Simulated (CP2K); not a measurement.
**SiH4O3 (SMILES O[SiH](O)O) at MP2/3-21G (ngrids 4)**

We compute the energy of SiH4O3. 

The calculation is run with CP2K 2026.2.

1 further run of the same task is left out (set aside as unsound or not needed). Runs told in other sessions of the task aren't counted.

### 1 Starting point

The species is SiH4O3 (8 atoms), meant as a singlet with charge 0. SMILES: `O[SiH](O)O`. Geometry: relaxed at PBE0-D4/def2-TZVP. This is one conformer, not always the lowest.

Bond lengths: O1–Si2 1.630 Å, Si2–O3 1.641 Å, Si2–O4 1.633 Å, O1–H5 0.959 Å, Si2–H6 1.476 Å, O3–H7 0.958 Å, O4–H8 0.958 Å. Angles: O1–Si2–O3 114.4°, O1–Si2–O4 109.0°, O3–Si2–O4 105.0°, O1–Si2–H6 104.5°, O3–Si2–H6 110.6°, O4–Si2–H6 113.5°, Si2–O1–H5 117.6°, Si2–O3–H7 117.9°, Si2–O4–H8 116.6°.

### 2 The energy at MP2/3-21G (ngrids 4)

Contents of job.inp:

```
&GLOBAL
   PROJECT job
   RUN_TYPE ENERGY
   PRINT_LEVEL MEDIUM
&END GLOBAL

&FORCE_EVAL
   METHOD Quickstep
   &DFT
      BASIS_SET_FILE_NAME ./3_21g.basis
      POTENTIAL_FILE_NAME POTENTIAL
      CHARGE 0
      MULTIPLICITY 1
      &QS
         METHOD GAPW
         EPS_DEFAULT 1.0E-10
      &END QS
      &MGRID
         CUTOFF 250
         REL_CUTOFF 50
         NGRIDS 4
      &END MGRID
      &POISSON
         PERIODIC NONE
         POISSON_SOLVER MULTIPOLE
      &END POISSON
      &SCF
         SCF_GUESS ATOMIC
         EPS_SCF 5.0E-07
         MAX_SCF 100
         ADDED_MOS 5
         &DIAGONALIZATION
            ALGORITHM STANDARD
         &END DIAGONALIZATION
         &MIXING
            METHOD DIRECT_P_MIXING
            ALPHA 0.4
         &END MIXING
      &END SCF
      &XC
         &XC_FUNCTIONAL NONE
         &END XC_FUNCTIONAL
         &HF
            FRACTION 1
            &SCREENING
               EPS_SCHWARZ 1.0E-09
               SCREEN_ON_INITIAL_P F
            &END SCREENING
            &INTERACTION_POTENTIAL
               POTENTIAL_TYPE COULOMB
            &END INTERACTION_POTENTIAL
            &MEMORY
               MAX_MEMORY 1050
            &END MEMORY
         &END HF
         &WF_CORRELATION
            &MP2
               METHOD DIRECT_CANONICAL
            &END MP2
            MEMORY 900
         &END WF_CORRELATION
      &END XC
      &PRINT
         &MOMENTS
            PERIODIC F
            REFERENCE COM
            MAX_MOMENT 1
         &END MOMENTS
         &MO ON
            ENERGIES T
            OCCUPATION_NUMBERS T
            NDIGITS 6
            &EACH
               QS_SCF 0
            &END EACH
            ADD_LAST NUMERIC
         &END MO
         &HIRSHFELD OFF
         &END HIRSHFELD
      &END PRINT
   &END DFT
   &SUBSYS
      &CELL
         ABC [angstrom] 10.1 10.4 9.8
         PERIODIC NONE
      &END CELL
      &COORD
         UNIT bohr
         O      0.1094151     3.0590887    -0.4251884
         Si    -0.3242770     0.1560914     0.5087143
         O      2.2096568    -1.6272432     0.3713312
         O     -2.3636694    -1.2088578    -1.3630595
         H      0.3341036     3.3444373    -2.2005861
         H     -1.2147160     0.3957087     3.1407248
         H      3.5808420    -1.2377706     1.4868365
         H     -2.1575003    -2.9889798    -1.6245975
      &END COORD
      &TOPOLOGY
         &CENTER_COORDINATES
         &END CENTER_COORDINATES
      &END TOPOLOGY
      &KIND O
         BASIS_SET 3-21G
         POTENTIAL ALL
      &END KIND
      &KIND Si
         BASIS_SET 3-21G
         POTENTIAL ALL
      &END KIND
      &KIND H
         BASIS_SET 3-21G
         POTENTIAL ALL
      &END KIND
   &END SUBSYS
&END FORCE_EVAL
```

The run is started by

```sh
$ OMP_NUM_THREADS=1 cp2k.psmp -i job.inp > job.out 2>&1
```

Standard output:

```text
CP2K| version string:                                       CP2K version 2026.2
 CP2K| Input file name                                                   job.inp

 GLOBAL| Basis set file name                                       ./3_21g.basis
 GLOBAL| Potential file name                                           POTENTIAL
 GLOBAL| Coordinate file name                                      __STD_INPUT__
 GLOBAL| Method name                                                        CP2K
 GLOBAL| Project name                                                        job
 GLOBAL| Run type                                                         ENERGY
 GLOBAL| FFT library                                                       FFTW3
 GLOBAL| Diagonalization library                                       ScaLAPACK
 GLOBAL| Global print level                                               MEDIUM
 GLOBAL| Total number of message passing processes                             1
 GLOBAL| Number of threads for this process                                    1
 GLOBAL| CPU model name                          Intel(R) Xeon(R) Platinum 8488C

 CELL| Volume [angstrom^3]:                                          1029.392000
 CELL| Vector a [angstrom]:      10.100     0.000     0.000   |a| =    10.100000
 CELL| Vector b [angstrom]:       0.000    10.400     0.000   |b| =    10.400000
 CELL| Vector c [angstrom]:       0.000     0.000     9.800   |c| =     9.800000
 CELL| Angle (b,c), alpha [degree]:                                    90.000000
 CELL| Angle (a,c), beta  [degree]:                                    90.000000
 CELL| Angle (a,b), gamma [degree]:                                    90.000000
 CELL| Numerically orthorhombic:                                             YES
 CELL| Periodicity                                                          NONE

 GENERATE|  Preliminary Number of Bonds generated:                             0
 GENERATE|  Achieved consistency in connectivity generation.

 PW_GRID| Information for grid number                                          1
 PW_GRID| Cutoff [a.u.]                                                     29.4
 PW_GRID| spherical cutoff:                                                   NO
 PW_GRID|   Bounds   1              0      49                Points:          50
 PW_GRID|   Bounds   2              0      49                Points:          50
 PW_GRID|   Bounds   3              0      49                Points:          50
 PW_GRID| Volume element (a.u.^3)  0.5557E-01     Volume (a.u.^3)      6946.6816
 PW_GRID| Grid span                                                    HALFSPACE

 DFT| Spin restricted Kohn-Sham (RKS) calculation                            RKS
 DFT| Multiplicity                                                             1
 DFT| Number of spin states                                                    1
 DFT| Charge                                                                   0
 DFT| Self-interaction correction (SIC)                                       NO
 DFT| Cutoffs: density                                              1.000000E-10
 DFT|          gradient                                             1.000000E-10
 DFT|          tau                                                  1.000000E-10
 DFT|          cutoff_smoothing_range                               0.000000E+00
 DFT| XC density smoothing                                                  NONE
 DFT| XC derivatives                                                          PW

 FUNCTIONAL| NO EXCHANGE-CORRELATION FUNCTIONAL USED.

[... 205 lines left out ...]
  Step     Update method      Time    Convergence         Total energy    Change
[... 1 line left out ...]
  Decoupling Energy:                                               0.0000005582
[... 2 lines left out ...]
  Decoupling Energy:                                               0.0000676177
[... 1 line left out ...]
  Decoupling Energy:                                               0.0001649116
[... 1 line left out ...]
  Decoupling Energy:                                               0.0002317818
[... 1 line left out ...]
  Decoupling Energy:                                               0.0002695489
[... 1 line left out ...]
  Decoupling Energy:                                               0.0002884359
[... 1 line left out ...]
  Decoupling Energy:                                               0.0002966583
[... 1 line left out ...]
  Decoupling Energy:                                               0.0002913067
[... 1 line left out ...]
  Decoupling Energy:                                               0.0002910120
[... 1 line left out ...]
  Decoupling Energy:                                               0.0002910937
[... 1 line left out ...]
  Decoupling Energy:                                               0.0002910123
[... 1 line left out ...]
  Decoupling Energy:                                               0.0002910186
    12 DIIS/Diag.  0.72E-05    0.2     0.00000647      -513.2054241344 -1.96E-09
  Decoupling Energy:                                               0.0002910229
    13 DIIS/Diag.  0.40E-05    0.2     0.00000119      -513.2054241346 -1.33E-10
  Decoupling Energy:                                               0.0002910256
    14 DIIS/Diag.  0.16E-05    0.2     0.00000056      -513.2054241346 -8.64E-12
  Decoupling Energy:                                               0.0002910259
    15 DIIS/Diag.  0.47E-06    0.2     0.00000015      -513.2054241346 -2.84E-12

  *** SCF run converged in    15 steps ***

  Electronic density on regular grids:        -29.5757954807       12.4242045193
  Core density on regular grids:                4.0000000056      -37.9999999944
  Hard and soft densities (Lebedev):          -44.3138739517      -31.8896432084
  Total Rho_soft + Rho1_hard - Rho1_soft      -42.0000262240
  Total charge density (r-space):             -38.0000262184
  Total Rho_soft + Rho0_soft (g-space):        -0.0000257621

  Overlap energy of the core charge distribution:               0.00000031145064
  Self energy of the core charge distribution:               -350.03266376381072
  Core Hamiltonian energy:                                   -176.30049167697339
  Hartree energy:                                              95.28611582879550
  Exchange-correlation energy:                                  0.00000000000000
  Hartree-Fock Exchange energy:                               -46.70043982384907

  GAPW| Exc from hard and soft atomic rho1:                     0.00000000000000
  GAPW| local Eh = 1 center integrals:                        -35.45794501019151

  Total energy:                                              -513.20542413457849

 MO| EIGENVALUES AND OCCUPATION NUMBERS
 MO|
 MO|  Index      Eigenvalue [a.u.]        Eigenvalue [eV]             Occupation
 MO|      1             -68.392300           -1861.049132               2.000000
 MO|      2             -20.455686            -556.627531               2.000000
 MO|      3             -20.449688            -556.464316               2.000000
[... 22 lines of this table left out ...]
 MO|     26               0.335484               9.128992               0.000000
 MO| Sum:                                                              42.000000
 MO| E(Fermi):           -0.467371 a.u.        -12.717822 eV
 MO| Band gap:            0.685015 a.u.         18.640203 eV

 !-----------------------------------------------------------------------------!
                     Mulliken Population Analysis

 #  Atom  Element  Kind  Atomic population                           Net charge
       1     O        1          8.882567                             -0.882567
       2     Si       2         12.284945                              1.715055
       3     O        1          8.898648                             -0.898648
[... 4 lines of this table left out ...]
       8     H        3          0.579054                              0.420946
 # Total charge                             42.000000                 -0.000000

 !-----------------------------------------------------------------------------!

 ELECTRIC/MAGNETIC MOMENTS
  Reference Point [Bohr]              8.81877303      9.74197656      8.69505547
  Charges
    Electronic=    -42.00000000    Core=    42.00000000    Total=    -0.00000000
  Dipoles are based on the traditional operator.
  Dipole moment [Debye]
    X=  0.1782114E+01 Y= -0.1164318E+01 Z=  0.1238301E+00  Total=      2.1323461

 MP2 section
 -----------

  Used number of processes per group:                                          1
  Maximum allowed memory usage per MPI process:                       900.00 MiB
  Available memory per MPI process for MP2:                           526.00 MiB

  Canonical Direct Methods:
  Maximum used batch size:                                                    21
  Number of integral recomputations:                                           1

  Total MP2 Time=                                                       0.315186
  MP2 Coulomb Energy =                                         -0.30788251148090
  MP2 Exchange Energy =                                         0.20590701892616
  MP2 Energy SO component (singlet) =                          -0.30788251148090
  MP2 Energy SS component (triplet) =                          -0.10197549255475
  Scaling factor SO                 =                           1.00000000000000
  Scaling factor SS                 =                           1.00000000000000
  Second order perturbation energy  =                          -0.40985800403565

 ENERGY| Total FORCE_EVAL ( QS ) energy [hartree]           -513.615282138614134

 MEMORY| Estimated peak process memory [MiB]                                 527

 -------------------------------------------------------------------------------
 ----                             MULTIGRID INFO                            ----
 -------------------------------------------------------------------------------
 count for grid        1:           2746          cutoff [a.u.]          125.00
 count for grid        2:            355          cutoff [a.u.]           41.67
 count for grid        3:            156          cutoff [a.u.]           13.89
 count for grid        4:             12          cutoff [a.u.]            4.63
 total gridlevel count  :           3269

 -------------------------------------------------------------------------------
 -                                                                             -
 -                                T I M I N G                                  -
 -                                                                             -
 -------------------------------------------------------------------------------
 SUBROUTINE                       CALLS  ASD         SELF TIME        TOTAL TIME
                                MAXIMUM       AVERAGE  MAXIMUM  AVERAGE  MAXIMUM
 CP2K                                 1  1.0    0.013    0.013    4.496    4.496
 qs_energies                          1  2.0    0.000    0.000    4.202    4.202
 scf_env_do_scf                       1  3.0    0.000    0.000    3.713    3.713
 scf_env_do_scf_inner_loop           15  4.0    0.001    0.001    3.712    3.712
 qs_ks_update_qs_env                 15  5.0    0.000    0.000    2.738    2.738
 rebuild_ks_matrix                   15  6.0    0.000    0.000    2.737    2.737
 qs_ks_build_kohn_sham_matrix        15  7.0    0.003    0.003    2.737    2.737
 fft_wrap_pw1pw2                    171  9.3    0.002    0.002    1.905    1.905
 fft_wrap_pw1pw2_130                 78 10.1    0.060    0.060    1.753    1.753
 fft3d_s                            172 11.2    1.064    1.064    1.081    1.081
 qs_rho_update_rho_low               16  5.0    0.000    0.000    1.046    1.046
 calculate_rho_elec                  16  6.0    0.041    0.041    1.041    1.041
 density_rs2pw                       16  7.0    0.001    0.001    0.893    0.893
 hfx_ks_matrix                       15  8.0    0.000    0.000    0.658    0.658
 integrate_four_center               15  9.0    0.003    0.003    0.657    0.657
 -------------------------------------------------------------------------------

 -------------------------------------------------------------------------------
```

Run time: 5.4 s. Hardware: 1 thread of Intel Xeon Platinum 8488C (Sapphire Rapids), shared host; peak memory 0.51 GiB.

### 3 Outcome

Level: MP2/3-21G (ngrids 4).

| quantity | value |
| --- | --- |
| total energy | -513.61528 Eh |
| dipole moment (of the density that the program reports) | 2.13 D |
| HOMO energy (Hartree–Fock orbitals) | -12.72 eV |
| LUMO energy (Hartree–Fock orbitals) | 5.92 eV |
| HOMO–LUMO gap (Hartree–Fock orbitals) | 18.64 eV |
| correlation energy | -409.9 mEh |
